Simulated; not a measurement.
# CsH (rocksalt type): the dielectric function from several functionals

Aim: the dielectric function of CsH (rocksalt type) in the independent-particle picture, and how it depends on the functional and on the gap. The runs, in order: HSE06 for the gap; optics with PBE on 6×6×6; optics with r2SCAN on 6×6×6; optics with PBE and scissors to the HSE06 gap on 6×6×6; optics with PBE with spin-orbit coupling on 4×4×4.

Program: an electronic-structure code. Level of theory: plane waves, PAW; no local fields, no excitons. These are calculated values, not measurements.

### Step 1. The starting structure

Symmetry: Fm-3m, No. 225, cubic system. Conventional cell: a = 6.379 Å, b = 6.379 Å, c = 6.379 Å, α = 90.00°, β = 90.00°, γ = 90.00°. Cs (site symmetry m-3m) has 6 H at 3.19 Å in its first shell of neighbours. H (site symmetry m-3m) has 6 Cs at 3.19 Å in its first shell of neighbours.

Coordinates:

```cif
data_structure
_symmetry_space_group_name_H-M 'Fm-3m'
_symmetry_Int_Tables_number 225
_cell_length_a 6.3785
_cell_length_b 6.3785
_cell_length_c 6.3785
_cell_angle_alpha 90.000
_cell_angle_beta 90.000
_cell_angle_gamma 90.000
_cell_volume 259.51
loop_
_atom_site_label
_atom_site_type_symbol
_atom_site_symmetry_multiplicity
_atom_site_Wyckoff_symbol
_atom_site_fract_x
_atom_site_fract_y
_atom_site_fract_z
_atom_site_occupancy
Cs1 Cs 4 a 0.00000 0.00000 0.00000 1
H1 H 4 b 0.50000 0.00000 0.00000 1
```

Cell and atoms come from an earlier r2SCAN relaxation. Spin-orbit coupling, which matters for Cs, is in the runs so named alone.

### Step 2. A hybrid for the gap

The input, input.yaml:

```yaml
crystal:
  lattice:
    - [0.0, 3.1892664561, 3.1892664561]
    - [3.1892664561, 0.0, 3.1892664561]
    - [3.1892664561, 3.1892664561, 0.0]
  atoms:
    - { symbol: Cs, position: [0.0, 0.0, 0.0] }
    - { symbol: H, position: [0.5, 0.5, 0.5] }
kpoints:
  mp_grid: { grid: [4, 4, 4] }
  band_path:
    path:
      - [0.0, 0.0, 0.0]
      - [0.5, 0.0, 0.5]
      - [0.625, 0.25, 0.625]
      - [0.375, 0.375, 0.75]
      - [0.5, 0.5, 0.5]
      - [0.5, 0.25, 0.75]
      - [0.0, 0.0, 0.5]
    npoints: 1
hamiltonian:
  xc: hse06
scf:
  occupations: { method: fixed }
  n_extra_bands: 4
output:
  forces: true
  stress: true
  eigenvalues: true
```

Started as:

```console
> dft run input.yaml --threads 4 --pin off --max-ram 3686MiB --backend cpu --events-out ev --progress --plain --runs-dir out
```

What it wrote (excerpt; [...] marks lines left out):

```text
Warning: output.stress: scf.convergence.dr2_threshold = 1e-7 eV (the SCF's general default) is looser than the 2e-10 eV advised for a printed stress (1e-10 eV for each atom of the cell: 2). What an SCF threshold leaves in a stress goes as its square root, and in the free energy as the [...]
Warning: output.stress: scf.exx.energy_threshold = 1e-6 eV is looser than the 2e-8 eV advised for a stress under a hybrid functional (1e-8 eV for each atom of the cell: 2). Every SCF of the exchange loop can meet its threshold on dr2 while the loop round them stops early: no threshold on [...]
Warning: RAYON_NUM_THREADS=4 ignored (pool sized by the plan → 4); use --threads N
scf.n_extra_bands = 4 over 5 filled bands (N_el = 10.0): the run solves 9 bands
[...]
Pseudopotentials: kind: paw
Pseudopotential: Cs, paw, valence charge 9, recommended cutoff 420 eV (normal), Cs.paw
Pseudopotential: H, paw, valence charge 1, recommended cutoff 420 eV (normal), H.paw
Functional definition: HSE06
[...]
davidson cushion auto → on  (no smearing: the cushion is to keep the highest requested band from converging to the state above it; pin scf.eigensolver.cushion to override)
Crystal: 2 atoms, lattice volume = 64.879 Å³
Basis set: ecut = 420 eV, 1243 PW (Γ), exchange–correlation on 64×64×64 points (8 copies of the dense FFT grid, shifted against one another)
Bands: 9, of which v1, the nominal top of the filled ones, is band 5 counted from 1 (4 counted from 0)
Symmetry: 48 space group operations
Space group: Fm-3m (ITA 225), of the structure as read, at distance tolerance 4.0e-5 Å
k-points: 8 of 64
[...]
SCF iter   1: F=—  HF=-5686.954921 eV  |F-HF|=—  |Δ(HF+E_count)|=         —  Δρ=3.82e-4  dr2=1.67e-4  ethr=1.77e-3  ⟨swp⟩=2.6  Hψ=642  notcnv=0
[...]
SCF 1 stopped early in 2 iterations: F = -5686.955144 eV  dr2 = 5.04e-6
[...]
Frozen-core exchange: fock
[...]
SCF 2 stopped early in 5 iterations: F = -5691.966733 eV  dr2 = 3.85e-7
hybrid outer 1: dexx = +1.240e-3 eV, tail = 3.77e-6 eV
[...]
Frozen-core exchange: fock
[...]
SCF iter   3: F=-5691.966805 eV  HF=-5691.966805 eV  |F-HF|=8.68e-10  |Δ(HF+E_count)|=   5.15e-9  Δρ=1.26e-6  dr2=5.15e-9  ethr=7.98e-11  ⟨swp⟩=4.0  Hψ=259  notcnv=0
[...]
hybrid outer 2: dexx = +5.774e-8 eV, tail = 1.19e-8 eV, Δε = 1.02e-3 eV (about 6.03e-5 eV left of the loop's levels)
NSCF: frozen V_eff on 7 k-points
hybrid SCF converged: 2 outer / 8 inner (+2 warm-up), last move |dexx| = 5.77e-8 eV, tail = 1.19e-8 eV
Stability not checked: this state was not tested for a lower state beside it, because the functional holds exact exchange (a hybrid, or Hartree-Fock), whose exchange loop this test does not read (fock_operator; see scf.lower_state_search)
Free energy (F): -5691.966805 eV
Frozen-core exchange: fock
[...]
E sigma→0 (E₀):  -5691.966805 eV
Fermi energy:    2.610852 eV
[...]
--- Forces (eV/Å), atoms counted from 1 ---
  atom   1  Cs     0.00000000     0.00000000    -0.00000000
  atom   2  H      0.00000000    -0.00000000    -0.00000000
[...]
--- Stress (GPa, compression-positive) ---
        0.128549      -0.000000       0.000000
       -0.000000       0.128549       0.000000
        0.000000      -0.000000       0.128549
  P = ⅓ Tr σ = 0.1285 GPa (1.285 kbar)
--- Band table (eV; the first three rows and the last of 8) ---
  k-point 0: bands = ["-20.2445", "-5.7003", "-5.7003", "-5.7003", "0.8488", "8.9680", "8.9680", "8.9680", "9.6037"]
[...]
```

It took 11 s on 4 threads of Arm Neoverse V1, shared host; peak memory 0.68 GiB.

HSE06 puts the least direct gap over the mesh and the named points at 3.260 eV, and the least gap at 3.260 eV.

### Step 3. Optics, PBE

The input, input.yaml:

```yaml
crystal:
  lattice:
    - [0.0, 3.1892664561, 3.1892664561]
    - [3.1892664561, 0.0, 3.1892664561]
    - [3.1892664561, 3.1892664561, 0.0]
  atoms:
    - { symbol: Cs, position: [0.0, 0.0, 0.0] }
    - { symbol: H, position: [0.5, 0.5, 0.5] }
kpoints:
  mp_grid: { grid: [6, 6, 6] }
hamiltonian:
  xc: pbe
scf:
  occupations: { method: fixed }
output:
  optics:
    e_range: [0, 15]
    de: 0.05
    sigma: 0.1
    bands: { spectra_wanted_up_to: 15 }
```

Started as:

```console
> dft run input.yaml --threads 4 --pin off --max-ram 3686MiB --backend cpu --events-out ev --progress --plain --runs-dir out
```

What it wrote:

```text
Warning: RAYON_NUM_THREADS=4 ignored (pool sized by the plan → 4); use --threads N
Engine: dft, aarch64-unknown-linux-gnu
[... 3 set-up lines as earlier in the session ...]
Functional definition: PBE
  parameter kappa = 0.804
  parameter beta = 0.06672455060314922
  exchange = pbe_x(kappa = kappa, mu = beta*pi^2/3)
  correlation = pbe_c(beta = beta)
Crystal: 2 atoms, lattice volume = 64.879 Å³
Basis set: ecut = 420 eV, 1243 PW (Γ)
Bands: 9, of which v1, the nominal top of the filled ones, is band 5 counted from 1 (4 counted from 0)
[... 2 set-up lines as earlier in the session ...]
k-points: 16 of 216
Non-local potential: Cs, projectors of the file, l = 0: 3, l = 1: 2, l = 2: 2, l = 3: 2
Non-local potential: H, projectors of the file, l = 0: 2, l = 1: 1
PAW form: soft (Blöchl's): semilocal exchange-correlation on the pseudo side does not see the compensation charge
PAW one-centre angular grid: Cs, 194 points (default); XC on 64 Gauss nodes
PAW one-centre angular grid: H, 110 points (default); XC on 64 Gauss nodes
Initial density: superposition of atomic densities (neutral atoms: chi_scale 0, normalization atom), corrected by the library's trained network
Initial wavefunctions: pseudopotential atomic-orbital guess
Functional: x = pbe(κ = 0.804, μ = 0.2195149727645171), c = pbe(β = 0.06672455060314922)
SCF iter   1: F=—  HF=-5686.955754 eV  |F-HF|=—  |Δ(HF+E_count)|=         —  Δρ=4.11e-4  dr2=1.71e-4  ethr=1.77e-3  ⟨swp⟩=4.3  Hψ=920  notcnv=0  defer=30
preconditioner: auto → none  [insulator: Δε(μ)=2.335 eV  Ē_g=11.466 eV  n_scr=14 (ndim 8)  ℏωp=13.0 eV  f_vac=0.018  ε∞_Penn≈2.3]
SCF iter   2: F=—  HF=-5686.956052 eV  |F-HF|=—  |Δ(HF+E_count)|=   2.98e-4  Δρ=1.93e-4  dr2=1.78e-5  ethr=1.71e-6  ⟨swp⟩=2.0  Hψ=376  notcnv=0  defer=28
SCF iter   3: F=—  HF=-5686.956076 eV  |F-HF|=—  |Δ(HF+E_count)|=   2.41e-5  Δρ=9.10e-5  dr2=3.37e-6  ethr=1.78e-7  ⟨swp⟩=1.9  Hψ=171  notcnv=0  defer=28
SCF iter   4: F=—  HF=-5686.956098 eV  |F-HF|=—  |Δ(HF+E_count)|=   2.13e-5  Δρ=2.15e-5  dr2=4.04e-7  ethr=3.37e-8  ⟨swp⟩=2.1  Hψ=234  notcnv=0  defer=28
SCF iter   5: F=—  HF=-5686.956098 eV  |F-HF|=—  |Δ(HF+E_count)|=   9.20e-8  Δρ=1.43e-5  dr2=1.67e-7  ethr=4.04e-9  ⟨swp⟩=1.8  Hψ=192  notcnv=0  defer=7
SCF iter   6: F=—  HF=-5686.956098 eV  |F-HF|=—  |Δ(HF+E_count)|=   4.31e-8  Δρ=4.06e-6  dr2=1.37e-8  ethr=1.67e-9  ⟨swp⟩=2.0  Hψ=160  notcnv=0  defer=7
SCF iter   7: F=—  HF=-5686.956098 eV  |F-HF|=—  |Δ(HF+E_count)|=   2.95e-9  Δρ=7.85e-7  dr2=5.32e-10  ethr=1.37e-10  ⟨swp⟩=2.3  Hψ=181  notcnv=0  defer=7
SCF iter   8: F=—  HF=-5686.956098 eV  |F-HF|=—  |Δ(HF+E_count)|=  1.07e-10  Δρ=1.57e-7  dr2=2.11e-11  ethr=5.32e-12  ⟨swp⟩=2.6  Hψ=198  notcnv=0  defer=7
SCF iter   9: F=-5686.956098 eV  HF=-5686.956098 eV  |F-HF|=7.28e-12  |Δ(HF+E_count)|=  1.82e-12  Δρ=3.89e-8  dr2=1.28e-12  ethr=1.00e-12  ⟨swp⟩=4.6  Hψ=699  notcnv=0
SCF 1 converged in 9 iterations: F = -5686.956098 eV  dr2 = 1.28e-12
NSCF: frozen V_eff on 16 k-points
Optics k sum: 0 of 16 k-points
[...]
NSCF: frozen V_eff on 1 k-points
NSCF: frozen V_eff on 1 k-points
output.optics: what the bands over the 23 summed would add to eps1, eps2 and the energy-loss function is held between a lower and an upper bound (7 Lanczos steps). eps1, eps2 and their loss function (loss_summed_bands) are given on every row as the summed bands alone make them. Along an axis, on a row where the two bounds hold the loss function to about 1 % of the greater of itself and 0.5 % of |1/eps|, its cell (loss_completed) is given, with the completed eps1 and eps2 that it is formed of (a cell that is left empty reads nan in the table and null in the record). The two bounds hold it so along every axis on all 301 rows up to 15.000 eV. The run works to bound the rows up to 15.000 eV and no higher ones: a peak of the loss function over that energy may be left empty with no warning. To have the run work for it, set output.optics.bands.spectra_wanted_up_to to a higher energy. perfect_screening_sum, loss_f_sum_n_eff and, beside carriers, perfect_screening_limit are those of loss_summed_bands: over the bounded function the two sums would run over rows that are not all bounded, and lack what the bands left out lay past the top of the energy grid. Bounded is said of the bands left out alone, which are those that the basis at basis.ecutwfc holds: it says nothing of that cutoff, of the k-point mesh, of what the sum inside its cells errs by (eps2_relative_error), of the factors of all_electron_strengths, nor of how far the SCF is converged. The bands left out are taken at the k-points, and what their mean over the points' cells stands off that by is in neither bound: the run's estimate of it, which the test of a row counts in, is 0.02 % of |eps| at the most among the values given; where the mean stood off by over 0.5 % the points' spread read 0.1 to 3 times that
SCF converged after 9 iterations
Free energy (F): -5686.956098 eV
Harris-Foulkes:  -5686.956098 eV  (|F-HF|=7.28e-12)
Internal energy: -5686.956098 eV  (E = F + TS)
E sigma→0 (E₀):  -5686.956098 eV
Fermi energy:    3.272932 eV
--- Per-component energies (eV) ---
  E_band       = -60.510879
  E_kinetic    = 155.410010
  E_local      = -265.519380  (includes V_loc(G=0)·N_el)
  E_nonlocal   = 31.406420
  E_hartree    = 88.841263
  E_xc         = -183.463572
  E_vxc        = -138.250613  (∫ρ·V_xc dr)
  E_paw        = -5067.122388  (= ΣΔE_a)
  E_vpaw       = -21.238731  (= ΣTr[D̂ρ^β])
  E_aug_tail   = -0.001100  (compensation charges beyond the density's cutoff)
  E_ewald      = -446.507350
  E_smearing   = -0.000000  (= −TS)
  E_closure    = 0.000000  (closes the sum)
  Σ components = -5686.956098   (vs F -5686.956098, Δ=0.00e0)
--- Band table (eV; the first three rows and the last of 16) ---
  k-point 0: bands = ["-18.1383", "-4.6060", "-4.6060", "-4.6060", "1.5865", "8.5129", "8.5129", "8.5129", "9.1632"]
  k-point 1: bands = ["-18.1193", "-4.8373", "-4.6294", "-4.6294", "1.9836", "7.6585", "8.6517", "8.6517", "8.9924"]
  k-point 2: bands = ["-18.0810", "-5.2461", "-4.6753", "-4.6753", "2.7953", "6.2706", "8.3100", "8.3100", "9.5952"]
  k-point 15: bands = ["-18.0369", "-5.2057", "-4.9891", "-4.9061", "2.4462", "6.9749", "8.1494", "8.9108", "11.5427"]
```

Wall time 3.1 s (4 threads of Arm Neoverse V1, shared host); peak memory 0.51 GiB.

From the head of optics.tsv:

```
# eps_inf(xx yy zz) = 3.234149 3.234149 3.234149
# eps_inf_bands = all
# eps_inf_summed_bands(xx yy zz) = 3.212992 3.212992 3.212992
# eps_inf_completed(xx yy zz) = 3.234149 3.234149 3.234149
# eps2_relative_error = 0.0038
# eps_inf_relative_error = 0.0040
# f_sum_n_eff(xx yy zz) = 9.566617 9.566617 9.566617 of n_electrons = 10.000000
# n_bands = 23
# n_bands_set_by = photon_energy
# valid_up_to_ev = 16.142098
# least_direct_gap_ev = 2.331453e0 at k(fractional) = 0.000000 0.000000 -0.500000, k_point = 3, channel = 0, bands = 4 5 (counted from 0)
```

The dielectric function from optics.tsv (isotropic), one row in 6 (narrow peaks fall between the rows):

```tsv
E (eV)	ε₂ xx	ε₁ xx
2.10	0.00	3.81
2.40	0.44	4.36
2.70	0.95	4.11
3.00	1.15	3.97
3.30	1.37	3.93
3.60	1.84	3.91
3.90	2.00	2.98
4.20	1.43	2.81
4.50	0.80	3.36
4.80	2.27	5.55
5.10	3.44	2.11
5.40	2.32	2.06
5.70	2.30	2.63
6.00	3.33	2.31
6.30	2.76	0.00
6.60	1.21	0.63
6.90	1.36	1.84
7.20	1.41	1.05
7.50	1.36	1.28
7.80	1.05	1.22
8.10	1.00	1.37
8.40	0.84	1.32
8.70	0.81	1.64
9.00	0.79	1.59
9.30	0.58	1.67
9.60	0.52	1.84
9.90	0.35	2.13
10.20	0.36	2.64
10.50	0.82	3.11
10.80	1.24	3.34
11.10	1.88	3.70
11.40	3.27	3.69
11.70	3.94	1.05
12.00	1.99	1.25
12.30	2.42	2.30
12.60	3.89	2.12
12.90	2.74	-0.30
13.20	2.43	0.69
13.50	2.43	0.36
13.80	2.21	0.15
14.10	1.97	0.09
14.40	1.62	0.30
14.70	1.58	0.50
15.00	1.84	0.56
```

Tallest peaks of ε₂: 4.5 at 4.95 eV, 4.5 at 11.60 eV, 4.5 at 12.70 eV.

### Step 4. Optics, r2SCAN

input.yaml: that of step 3 with these lines changed.

```diff
@@ -11,3 +11,3 @@
 hamiltonian:
-  xc: pbe
+  xc: r2scan
 scf:
```

Started as:

```console
> dft run input.yaml --threads 4 --pin off --max-ram 3686MiB --backend cpu --events-out ev --progress --plain --runs-dir out
```

What it wrote:

```text
Warning: RAYON_NUM_THREADS=4 ignored (pool sized by the plan → 4); use --threads N
[... 2 set-up lines as earlier in the session ...]
Pseudopotential: Cs, paw, valence charge 9, recommended cutoff 500 eV (meta_gga), Cs.paw
Pseudopotential: H, paw, valence charge 1, recommended cutoff 500 eV (meta_gga), H.paw
Functional definition: r2SCAN
  parameter k0 = 0.174
  parameter k1 = 0.065
  parameter a1 = 4.9479
  exchange = r2scan_x(k0 = k0, k1 = k1, a1 = a1)
  correlation = r2scan_c
Crystal: 2 atoms, lattice volume = 64.879 Å³
Basis set: ecut = 500 eV, 1639 PW (Γ), exchange–correlation on 144×144×144 points (64 copies of the dense FFT grid, shifted against one another)
Bands: 9, of which v1, the nominal top of the filled ones, is band 5 counted from 1 (4 counted from 0)
[... 2 set-up lines as earlier in the session ...]
k-points: 16 of 216
[... 3 set-up lines as earlier in the session ...]
PAW frozen core: Cs, regenerated for the run's functional (the file was generated under x = pbe(κ = 0.804, μ = 0.2195149727645171), c = pbe(β = 0.06672455060314922))
PAW one-centre angular grid: Cs, 302 points (default); XC on 160 Gauss nodes
PAW one-centre angular grid: H, 302 points (default); XC on 160 Gauss nodes
[... 2 set-up lines as earlier in the session ...]
Functional: x = r2scan, c = r2scan; τ floored in thin density (d = 2e-4 eV/Å³)
SCF iter   1: F=—  HF=-5702.386743 eV  |F-HF|=—  |Δ(HF+E_count)|=         —  Δρ=3.45e-3  dr2=1.09e-2  dr2_τ=7.10e-4  ethr=1.77e-3  ⟨swp⟩=4.9  Hψ=948  notcnv=0  defer=28
preconditioner: auto → none  [insulator: Δε(μ)=2.767 eV  Ē_g=12.088 eV  n_scr=14 (ndim 8)  ℏωp=13.0 eV  f_vac=0.020  ε∞_Penn≈2.2]
SCF iter   2: F=—  HF=-5702.390509 eV  |F-HF|=—  |Δ(HF+E_count)|=   3.77e-3  Δρ=9.78e-4  dr2=3.93e-4  dr2_τ=7.78e-5  ethr=1.09e-4  ⟨swp⟩=2.5  Hψ=384  notcnv=0  defer=28
SCF iter   3: F=—  HF=-5702.390629 eV  |F-HF|=—  |Δ(HF+E_count)|=   1.20e-4  Δρ=3.78e-4  dr2=4.31e-5  dr2_τ=8.98e-6  ethr=3.93e-6  ⟨swp⟩=2.0  Hψ=256  notcnv=0  defer=28
SCF iter   4: F=—  HF=-5702.390678 eV  |F-HF|=—  |Δ(HF+E_count)|=   4.85e-5  Δρ=4.29e-5  dr2=5.73e-7  dr2_τ=3.80e-8  ethr=4.31e-7  ⟨swp⟩=2.8  Hψ=260  notcnv=0  defer=28
SCF iter   5: F=—  HF=-5702.390678 eV  |F-HF|=—  |Δ(HF+E_count)|=   5.31e-7  Δρ=6.40e-6  dr2=1.37e-8  dr2_τ=1.64e-9  ethr=5.73e-9  ⟨swp⟩=2.2  Hψ=224  notcnv=0  defer=4
SCF iter   6: F=—  HF=-5702.390678 eV  |F-HF|=—  |Δ(HF+E_count)|=   3.64e-8  Δρ=1.46e-6  dr2=4.69e-10  dr2_τ=1.42e-10  ethr=1.37e-10  ⟨swp⟩=2.0  Hψ=224  notcnv=0  defer=4
SCF iter   7: F=—  HF=-5702.390678 eV  |F-HF|=—  |Δ(HF+E_count)|=   3.34e-9  Δρ=2.84e-7  dr2=3.15e-11  dr2_τ=5.14e-12  ethr=4.69e-12  ⟨swp⟩=2.0  Hψ=224  notcnv=0  defer=4
SCF iter   8: F=-5702.390678 eV  HF=-5702.390678 eV  |F-HF|=3.64e-12  |Δ(HF+E_count)|=  9.28e-11  Δρ=4.12e-8  dr2=5.33e-13  dr2_τ=8.09e-14  ethr=1.00e-12  ⟨swp⟩=5.6  Hψ=770  notcnv=0
SCF 1 converged in 8 iterations: F = -5702.390678 eV  dr2 = 5.33e-13
NSCF: frozen V_eff on 16 k-points
Optics k sum: 0 of 16 k-points
[...]
NSCF: frozen V_eff on 1 k-points
NSCF: frozen V_eff on 1 k-points
output.optics: what the bands over the 23 summed would add to eps1, eps2 and the energy-loss function is held between a lower and an upper bound (7 Lanczos steps). eps1, eps2 and their loss function (loss_summed_bands) are given on every row as the summed bands alone make them. Along an axis, on a row where the two bounds hold the loss function to about 1 % of the greater of itself and 0.5 % of |1/eps|, its cell (loss_completed) is given, with the completed eps1 and eps2 that it is formed of (a cell that is left empty reads nan in the table and null in the record). The two bounds hold it so along every axis on all 301 rows up to 15.000 eV. The run works to bound the rows up to 15.000 eV and no higher ones: a peak of the loss function over that energy may be left empty with no warning. To have the run work for it, set output.optics.bands.spectra_wanted_up_to to a higher energy. perfect_screening_sum, loss_f_sum_n_eff and, beside carriers, perfect_screening_limit are those of loss_summed_bands: over the bounded function the two sums would run over rows that are not all bounded, and lack what the bands left out lay past the top of the energy grid. Bounded is said of the bands left out alone, which are those that the basis at basis.ecutwfc holds: it says nothing of that cutoff, of the k-point mesh, of what the sum inside its cells errs by (eps2_relative_error), of the factors of all_electron_strengths, nor of how far the SCF is converged. The bands left out are taken at the k-points, and what their mean over the points' cells stands off that by is in neither bound: the run's estimate of it, which the test of a row counts in, is 0.02 % of |eps| at the most among the values given; where the mean stood off by over 0.5 % the points' spread read 0.1 to 3 times that
SCF converged after 8 iterations
Free energy (F): -5702.390678 eV
Harris-Foulkes:  -5702.390678 eV  (|F-HF|=3.64e-12)
Internal energy: -5702.390678 eV  (E = F + TS)
E sigma→0 (E₀):  -5702.390678 eV
Fermi energy:    3.047593 eV
--- Per-component energies (eV) ---
  E_band       = -65.637198
  E_kinetic    = 155.546332
  E_local      = -264.869952  (includes V_loc(G=0)·N_el)
  E_nonlocal   = 30.524008
  E_hartree    = 88.395948
  E_xc         = -171.830114
  E_vxc        = -150.523918  (∫ρ·V_xc dr)
  E_paw        = -5093.699064  (= ΣΔE_a)
  E_vpaw       = -20.289752  (= ΣTr[D̂ρ^β])
  E_aug_tail   = -0.000366  (compensation charges beyond the density's cutoff)
  E_vtau       = 7.184549  (kinetic-family band-sum trace: ∫τ·v_τ [+ j·A + Jᵃ·Aᵃ] dr)
  E_ewald      = -446.507350
  E_core_change = 0.049879  (= ΣΔE_core)
  E_smearing   = -0.000000  (= −TS)
  E_closure    = 0.000000  (closes the sum)
  Σ components = -5702.390678   (vs F -5702.390678, Δ=0.00e0)
--- Band table (eV; the first three rows and the last of 16) ---
  k-point 0: bands = ["-18.9999", "-5.1016", "-5.1016", "-5.1016", "1.4147", "8.7515", "8.7515", "8.7515", "9.3943"]
  k-point 1: bands = ["-18.9799", "-5.3340", "-5.1249", "-5.1249", "1.8055", "7.8211", "8.8983", "8.8983", "9.2071"]
  k-point 2: bands = ["-18.9395", "-5.7476", "-5.1708", "-5.1708", "2.5971", "6.3898", "8.5628", "8.5628", "9.7835"]
  k-point 15: bands = ["-18.8932", "-5.7032", "-5.4854", "-5.4036", "2.2202", "7.0652", "8.2693", "9.2383", "11.9705"]
```

Run time: 7.1 s. Hardware: 4 threads of Arm Neoverse V1, shared host; peak memory 0.68 GiB.

From the head of optics.tsv:

```
# eps_inf(xx yy zz) = 2.968873 2.968873 2.968873
# eps_inf_bands = all
# eps_inf_summed_bands(xx yy zz) = 2.948476 2.948476 2.948476
# eps_inf_completed(xx yy zz) = 2.968873 2.968873 2.968873
# eps2_relative_error = 0.0043
# eps_inf_relative_error = 0.0042
# f_sum_n_eff(xx yy zz) = 10.052839 10.052839 10.052839 of n_electrons = 10.000000
# n_bands = 23
# n_bands_set_by = photon_energy
# valid_up_to_ev = 17.200144
# least_direct_gap_ev = 2.681848e0 at k(fractional) = 0.000000 0.000000 -0.500000, k_point = 3, channel = 0, bands = 4 5 (counted from 0)
```

The dielectric function from optics.tsv (isotropic), one row in 16 (narrow peaks fall between the rows):

```tsv
E (eV)	ε₂ xx	ε₁ xx
2.45	0.00	3.51
3.25	0.91	3.71
4.05	1.75	3.54
4.85	0.66	3.17
5.65	2.43	2.01
6.45	2.81	2.46
7.25	1.00	1.35
8.05	1.22	1.37
8.85	0.93	1.36
9.65	0.74	1.62
10.45	0.42	2.03
11.25	0.98	3.11
12.05	3.71	3.62
12.85	1.99	1.98
13.65	2.07	0.16
14.45	2.32	0.44
```

Tallest peaks of ε₂: 4.2 at 5.35 eV, 4.5 at 12.20 eV, 3.8 at 13.35 eV.

[end of part 1 of 2]
